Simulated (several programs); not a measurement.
What each method gives for HfOS (Janus 2H monolayer)

HfOS as a Janus 2H monolayer, relaxed with r2SCAN in the unnamed code, was computed with several methods. The sheet's in-plane cell has a = 3.298 Å, b = 3.298 Å (γ = 120.0°), and its outermost atoms lie 2.68 Å apart along the normal. Around Hf lie 3 O at 2.14 Å and 3 S at 2.55 Å; around O lie 3 Hf at 2.14 Å and 1 S at 2.68 Å; around S lie 3 Hf at 2.55 Å and 1 O at 2.68 Å. (Calculated; spin-unpolarised; the phase may be known or hypothetical.)

```
CELL_PARAMETERS angstrom
3.29834 0.00000 0.00000
-1.64917 2.85645 0.00000
0.00000 0.00000 30.30424
ATOMIC_POSITIONS crystal
Hf 0.33333 0.66667 0.30482
O 0.66667 0.33333 0.33734
S 0.66667 0.33333 0.24881
```
Two periodic directions, a and b.

Gaps and times are for a single point on this cell. Times are rough, from shared hosts (Arm Neoverse V2), and each method has its own mesh and cell size. PM6 (MOPAC), PM7 (MOPAC), GFN1-xTB (tblite), GFN2-xTB (tblite) treat a cluster of cells at its zone centre, which samples few k points: where these miss a band edge, the gap comes out too large for that reason alone. Gaps from k meshes are read at a limited set of points (mesh, symmetry points, PBE's band edges), so each method's own least gap may be somewhat smaller. xTB and the PM methods were fitted mostly to molecules, and can miss a solid's gap by electronvolts. Minimal bases can be far off for gaps. Times of the plane-wave ladder aren't listed, since it ran on unlike processors and cards. GLLB-SC's gap includes the derivative discontinuity. d marks a direct gap, i an indirect one (no mark: not told apart).

```json
{"method": "GFN1-xTB (tblite)", "kind": "tight binding", "gap (eV)": "1.12", "atoms computed": "cluster", "processor time": "–"}
{"method": "GFN2-xTB (tblite)", "kind": "tight binding", "gap (eV)": "0.60", "atoms computed": "cluster", "processor time": "–"}
{"method": "PM7 (MOPAC)", "kind": "semi-empirical", "gap (eV)": "7.20", "atoms computed": "cluster", "processor time": "–"}
{"method": "light PBE (260 eV and a coarse mesh)", "kind": "light plane-wave", "gap (eV)": "1.26 i", "atoms computed": "3", "processor time": "5 s"}
{"method": "PM6 (MOPAC)", "kind": "semi-empirical", "gap (eV)": "4.56", "atoms computed": "cluster", "processor time": "–"}
{"method": "LDA", "kind": "semilocal", "gap (eV)": "1.15 i", "atoms computed": "3", "processor time": "–"}
{"method": "PBE", "kind": "semilocal", "gap (eV)": "1.26 i", "atoms computed": "3", "processor time": "–"}
{"method": "PBE/single zeta (GPAW)", "kind": "small basis", "gap (eV)": "1.20 i", "atoms computed": "3", "processor time": "–"}
{"method": "PBE+SOC", "kind": "semilocal", "gap (eV)": "1.23 i", "atoms computed": "3", "processor time": "–"}
{"method": "PBE0", "kind": "hybrid", "gap (eV)": "2.77 i", "atoms computed": "3", "processor time": "–"}
{"method": "LC-ωPBE", "kind": "hybrid", "gap (eV)": "6.80 i", "atoms computed": "3", "processor time": "–"}
{"method": "r2SCAN", "kind": "semilocal", "gap (eV)": "1.57 i", "atoms computed": "3", "processor time": "–"}
{"method": "HSE06", "kind": "hybrid", "gap (eV)": "2.06 i", "atoms computed": "3", "processor time": "–"}
{"method": "r2SCANh", "kind": "hybrid", "gap (eV)": "2.14 i", "atoms computed": "3", "processor time": "–"}
{"method": "HSE06+SOC", "kind": "hybrid", "gap (eV)": "2.03 i", "atoms computed": "3", "processor time": "–"}
{"method": "GLLB-SC (GPAW)", "kind": "model potential", "gap (eV)": "2.26", "atoms computed": "3", "processor time": "–"}
```

Against HSE06 (2.06 eV) and with closed or daggered gaps left aside, the nearest gap at the points sampled is that of HSE06+SOC (-0.03 eV) and the farthest that of PM7 (MOPAC) (+5.14 eV). HSE06 is only a yardstick of convenience, and nearness to it can be luck.

Only the rows marked +SOC include spin-orbit coupling.
